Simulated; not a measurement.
This script makes vertical energies of changing the electron count of GeH₆OSSi, SMILES [OH][GeH2][SiH2]S with the program's Python interface.

Contents of `geh6ossi.xyz`:
```text
10

O    -1.81340    0.74570    0.69280
Ge   -0.46170    1.11810   -0.37800
Si    0.74360   -0.81510   -0.65970
S     1.52490   -1.49130    1.26910
H    -1.46170    0.56410    1.54300
H    -0.95680    1.62630   -1.76200
H     0.45960    2.21400    0.27420
H    -0.02630   -1.83290   -1.27430
H     1.94110   -0.52540   -1.46360
H     0.13390   -1.65470    1.76140
```

`ip_geh6ossi.py`:
```python
'''Removing and adding an electron on GeH6OSSi at fixed geometry.'''

import logging
import sys

import dft as az

logging.basicConfig(stream=sys.stdout, format='[%(levelname)s] %(message)s')
log = logging.getLogger('calc')
log.setLevel(logging.INFO)

BASIS_SET = 'def2-SVPD'
LEVEL = 'mp2'


def energy_of(molecule, charge=0, unpaired=0):
    calc = molecule.calculation().basis(gaussian=BASIS_SET).correlation(LEVEL)
    if charge:
        calc = calc.charge(charge)
    if unpaired:
        calc = calc.spin('collinear', total=unpaired)
    return calc.run(threads=1).report['free_energy_ev']


def main() -> None:
    system = az.Crystal.molecule_from_extxyz('geh6ossi.xyz')

    # total-energy differences at one geometry
    parent = energy_of(system, 0, 0)
    cation = energy_of(system, 1, 1)
    log.info(f'E(N)   = {parent:.5f} eV')
    log.info(f'E(N-1) = {cation:.5f} eV  (1 unpaired)')
    log.info(f'vertical ionisation energy {cation - parent:.3f} eV')
    anion = energy_of(system, -1, 1)
    log.info(f'E(N+1) = {anion:.5f} eV  (1 unpaired)')
    log.info(f'vertical electron affinity {parent - anion:.3f} eV' + ('' if anion < parent else ' (unbound in this basis)'))
    log.info(f'fundamental gap IP - EA = {cation + anion - 2 * parent:.3f} eV')


if __name__ == '__main__':
    main()
```

What does it cost to change the electron count at this fixed geometry?

At this unrelaxed geometry removing an electron costs 9.56 eV and an added one is unbound in this basis (by 0.68 eV).

The output:

```console
$ python ip_geh6ossi.py
[INFO] E(N)   = -77290.61174 eV
[INFO] E(N-1) = -77281.05190 eV  (1 unpaired)
[INFO] vertical ionisation energy 9.560 eV
[INFO] E(N+1) = -77289.93635 eV  (1 unpaired)
[INFO] vertical electron affinity -0.675 eV (unbound in this basis)
[INFO] fundamental gap IP - EA = 10.235 eV
```

Total energies depend on the basis set; only differences at equal settings carry meaning. The geometry is a force-field or estimated start, not a minimum of this method, and the basis set is short of its limit. All parts are taken at fixed geometry, without zero-point energy. At an unrelaxed start these energies can be a whole eV from those at the minimum, and a small affinity can change sign. A negative electron affinity means that the anion is unbound here; its size hangs on the basis and tends to about zero as the basis grows, and so does its part in any gap built on it. Finished in 2.2 min on 1 thread of Intel(R) Xeon(R) Platinum 8259CL CPU @ 2.50GHz (Skylake/Cascade Lake) (shared host), peak memory 0.71 GiB.
